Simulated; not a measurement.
# Mg3ZnTe4: the cost of one run

Method: DFT PBE, scalar-relativistic, plane waves, PAW.

**1. The starting structure**

It takes space group P-3m1 (No. 164, trigonal). The conventional cell has a = 4.166 Å, b = 4.166 Å, c = 13.567 Å, α = 90.00°, β = 90.00°, γ = 120.00°. Mg (site symmetry -3m) has 6 Te at 2.94 Å in its first shell of neighbours. Mg (site symmetry 3m) is surrounded by 6 Te at 2.94 Å. Zn (site symmetry -3m) is surrounded by 6 Te at 2.94 Å. Te (site symmetry 3m) is surrounded by 3 Mg at 2.94 Å and 3 Zn at 2.94 Å. Te (site symmetry 3m) is surrounded by 6 Mg at 2.94 Å.

As a file:

```
Mg Zn Te
1.0
     4.16603    0.00000    0.00000
    -2.08302    3.60789    0.00000
     0.00000    0.00000   13.56706
Mg Zn Te
3 1 4
Direct
  0.00000 0.00000 0.50000
  0.00000 0.00000 0.75000
  0.00000 0.00000 0.25000
  0.00000 0.00000 0.00000
  0.33333 0.66667 0.87500
  0.33333 0.66667 0.37500
  0.66667 0.33333 0.12500
  0.66667 0.33333 0.62500
```

The start is an ordering of an alloy on its end members' structure types: elements ordered on the sites of the MgTe type, Zn/Mg on Mg (P-3m1, No. 164).

**2. Probe: one point on a coarse mesh**

Contents of input.yaml:

```yaml
crystal:
  lattice:
    - [4.16603496, 0.0, 0.0]
    - [-2.08301748, 3.60789211, 0.0]
    - [0.0, 0.0, 13.56706215]
  atoms:
    - { symbol: Mg, position: [0.0, 0.0, 0.5] }
    - { symbol: Mg, position: [0.0, 0.0, 0.75] }
    - { symbol: Mg, position: [0.0, 0.0, 0.25] }
    - { symbol: Zn, position: [0.0, 0.0, 0.0] }
    - { symbol: Te, position: [0.33333333, 0.66666667, 0.875] }
    - { symbol: Te, position: [0.33333333, 0.66666667, 0.375] }
    - { symbol: Te, position: [0.66666667, 0.33333333, 0.125] }
    - { symbol: Te, position: [0.66666667, 0.33333333, 0.625] }
basis:
  ecutwfc: 420
kpoints:
  mp_grid: { grid: [6, 6, 2] }
hamiltonian:
  xc: pbe
scf:
  occupations: { method: gaussian, width: 0.1 }
  lower_state_search: "off"
output:
  forces: true
  stress: true
  eigenvalues: true
```

The run is started by

```bash
> dft run input.yaml --threads 1 --pin off --max-ram 2560MiB --backend cpu --events-out ev --progress --plain --runs-dir out
```

What time and memory should one allow on 1 thread of Arm Neoverse V2, shared host?

About 7.7 s, with a peak of 0.5 GiB.
